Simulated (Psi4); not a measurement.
# AlIF2 (SMILES [F][Al]([F])[I]) at PBE/def2-SVPD (core potential)

Aim: the vertical ionisation energy of AlIF2 at PBE/def2-SVPD (core potential), from 2 runs. 

Program for the calculation: Psi4 1.11.

5 further runs of the same task are left out: 3 that didn't finish, 2 set aside as unsound or not needed.

### 1 The molecule

The species is AlIF2 (4 atoms), meant as a singlet with charge 0. As SMILES, `[F][Al]([F])[I]`. The shape is that of a PBE0-D4/def2-TZVP optimisation.

Bond lengths: F1–Al2 1.633 Å, Al2–F3 1.633 Å, Al2–I4 2.429 Å. Angles: F1–Al2–F3 118.5°, F1–Al2–I4 120.8°, F3–Al2–I4 120.8°.

### 2 A single-point energy at PBE/def2-SVPD (core potential)

Input file calc.in:

```
memory 1.6 GB

molecule system {
  F      2.13406771     1.17673246     2.20190888
  Al     0.27117570    -0.21580672     0.17290994
  F      0.56616195    -3.25902167    -0.24887693
  I     -2.86652556     2.18433443    -2.16430333
  units au
  symmetry c1
  no_reorient
  no_com
}

set basis def2-SVPD
set reference rks
set puream true
set e_convergence 1e-09
set d_convergence 1e-08
set scf_type pk
set dft_radial_points 99
set dft_spherical_points 590

result, w = energy('pbe', return_wfn=True)
print_variables()
```

Command:

```bash
$ psi4 -n 1 calc.in calc.out
```

calc.out:

```text
[...]
    !!!  WARNING: ECP capability is in beta. Please check occupations closely.  !!!
[...]
  Running in c1 symmetry.
[...]
  Nuclear repulsion =  228.909672807512464
[...]
  Multiplicity = 1
[...]
  Nalpha       = 28
  Nbeta        = 28
[...]
    Number of basis functions: 105
[...]
   @RKS iter   1:  -738.89869403984835   -1.78983e+00   9.96838e-03 DIIS/ADIIS
[...]
   @RKS iter  12:  -739.46970614188672   -1.06866e-11   9.61909e-09 DIIS
[...]
    Orbital Energies [Eh]
    ---------------------
    Doubly Occupied:
       1A    -55.466720     2A    -24.266668     3A    -24.266662
       4A     -6.632289     5A     -4.699181     6A     -4.690383
       7A     -4.688949     8A     -4.016659     9A     -2.626018
      10A     -2.620719    11A     -2.620545    12A     -1.837004
      13A     -1.834350    14A     -1.833192    15A     -1.825766
      16A     -1.825726    17A     -1.060576    18A     -1.051896
      19A     -0.662948    20A     -0.446154    21A     -0.411077
      22A     -0.389712    23A     -0.387407    24A     -0.372908
      25A     -0.364626    26A     -0.335108    27A     -0.273494
      28A     -0.266432
[...]
  @RKS Final Energy:  -739.46970614188672
   => Energetics <=
    Nuclear Repulsion Energy =            228.9096728075124645
    One-Electron Energy =               -1589.7751836851880398
    Two-Electron Energy =                 682.9374194520178207
    DFT Exchange-Correlation Energy =     -61.5416147162288496
    Empirical Dispersion Energy =           0.0000000000000000
    VV10 Nonlocal Energy =                  0.0000000000000000
    Total Energy =                       -739.4697061418867179
[...]
 Multipole Moments:
 ------------------------------------------------------------------------------------
     Multipole            Electronic (a.u.)      Nuclear  (a.u.)        Total (a.u.)
 ------------------------------------------------------------------------------------
 L = 1.  Multiply by 2.5417464519 to convert [e a0] to [Debye]
 Dipole X            :         43.4928586          -43.8357880           -0.3429293
 Dipole Y            :        -32.7999631           33.0622705            0.2623074
 Dipole Z            :         34.0270804          -34.2824665           -0.2553861
 Magnitude           :                                                    0.5016251
[...]
```

It took 35 s on 1 thread of Intel Xeon at 2.50GHz (Skylake/Cascade Lake), shared host; peak memory 0.63 GiB.

### 3 The doublet cation

Input file run.py:

```python
import numpy as np
from ase.calculators.psi4 import Psi4
from ase import Atoms

atoms = Atoms(['F', 'Al', 'F', 'I'], positions=[
    [1.129300, 0.622700, 1.165200],
    [0.143500, -0.114200, 0.091500],
    [0.299600, -1.724600, -0.131700],
    [-1.516900, 1.155900, -1.145300],
])
calc = Psi4(atoms=atoms, method='pbe', basis='def2-SVPD', memory='1600MB', num_threads=1, charge=1, multiplicity=2, label='alf2i', reference='uks')
calc.psi4.set_options({'puream': True, 'e_convergence': 1e-09, 'd_convergence': 1e-08, 'scf_type': 'pk', 'dft_radial_points': 99, 'dft_spherical_points': 590, 'maxiter': 200})
atoms.calc = calc

print(f'energy: {atoms.get_potential_energy():.6f} eV')
```

Command:

```bash
$ python run.py
```

alf2i.dat:

```text
[...]
    !!!  WARNING: ECP capability is in beta. Please check occupations closely.  !!!
[...]
  Running in c1 symmetry.
[...]
  Nuclear repulsion =  228.909672659263435
[...]
  Multiplicity = 2
[...]
  Nalpha       = 28
  Nbeta        = 27
[...]
    Number of basis functions: 105
[...]
   @UKS iter   1:  -738.43454412504138   -1.27468e+00   8.53190e-03 ADIIS/DIIS
[...]
   @UKS iter  16:  -739.07710721872911   -7.95808e-13   4.65227e-09 DIIS
[...]
   @S^2 Observed:                7.515022613E-01
[...]
    Orbital Energies [Eh]
    ---------------------
    Alpha Occupied:
       1A    -55.681953     2A    -24.460401     3A    -24.460394
       4A     -6.932145     5A     -5.003406     6A     -4.992184
       7A     -4.982348     8A     -4.231363     9A     -2.840323
      10A     -2.836106    11A     -2.834632    12A     -2.141432
      13A     -2.139787    14A     -2.131465    15A     -2.122573
      16A     -2.121600    17A     -1.250526    18A     -1.241788
      19A     -0.954688    20A     -0.645143    21A     -0.599774
      22A     -0.598378    23A     -0.572642    24A     -0.570705
      25A     -0.565003    26A     -0.557405    27A     -0.549479
      28A     -0.533326
    Alpha Virtual:
[...]
  @UKS Final Energy:  -739.07710721872911
   => Energetics <=
    Nuclear Repulsion Energy =            228.9096726592634354
    One-Electron Energy =               -1576.3053051560211770
    Two-Electron Energy =                 669.5669426532882653
    DFT Exchange-Correlation Energy =     -61.2484173752595851
    Empirical Dispersion Energy =           0.0000000000000000
    VV10 Nonlocal Energy =                  0.0000000000000000
    Total Energy =                       -739.0771072187291111
[...]
 Multipole Moments:
 ------------------------------------------------------------------------------------
     Multipole            Electronic (a.u.)      Nuclear  (a.u.)        Total (a.u.)
 ------------------------------------------------------------------------------------
 L = 1.  Multiply by 2.5417464519 to convert [e a0] to [Debye]
 Dipole X            :        -45.8820214           45.2230198           -0.6590016
 Dipole Y            :         35.0969442          -34.5928498            0.5040944
 Dipole Z            :        -34.1760470           33.6852390           -0.4908080
 Magnitude           :                                                    0.9639953
[...]
```

Standard output:

```text
energy: -20111.312466 eV
```

Run time: 66 s. Hardware: 1 thread of Intel Xeon at 2.50GHz (Skylake/Cascade Lake), shared host; peak memory 0.65 GiB.

### 4 Summary of results

At PBE/def2-SVPD (core potential):

| quantity | value |
| --- | --- |
| singlet AlIF2: total energy | -739.46971 Eh |
| singlet AlIF2: dipole moment | 1.28 D |
| singlet AlIF2: HOMO energy | -7.25 eV |
| singlet AlIF2: LUMO energy | -2.56 eV |
| singlet AlIF2: HOMO–LUMO gap | 4.69 eV |
| doublet cation: total energy | -739.07711 Eh |
| doublet cation: HOMO energy (highest over α and β) | -14.21 eV |
| doublet cation: LUMO energy (lowest over α and β) | -14.03 eV |
| doublet cation: ⟨S²⟩ | 0.752 |
| vertical ionisation energy (to the doublet cation) | 10.683 eV |

**Reading.** Removing an electron at fixed nuclei costs 10.68 eV (246 kcal/mol). −ε(HOMO) before ionisation, 7.25 eV, is 3.43 eV below this ionisation energy.
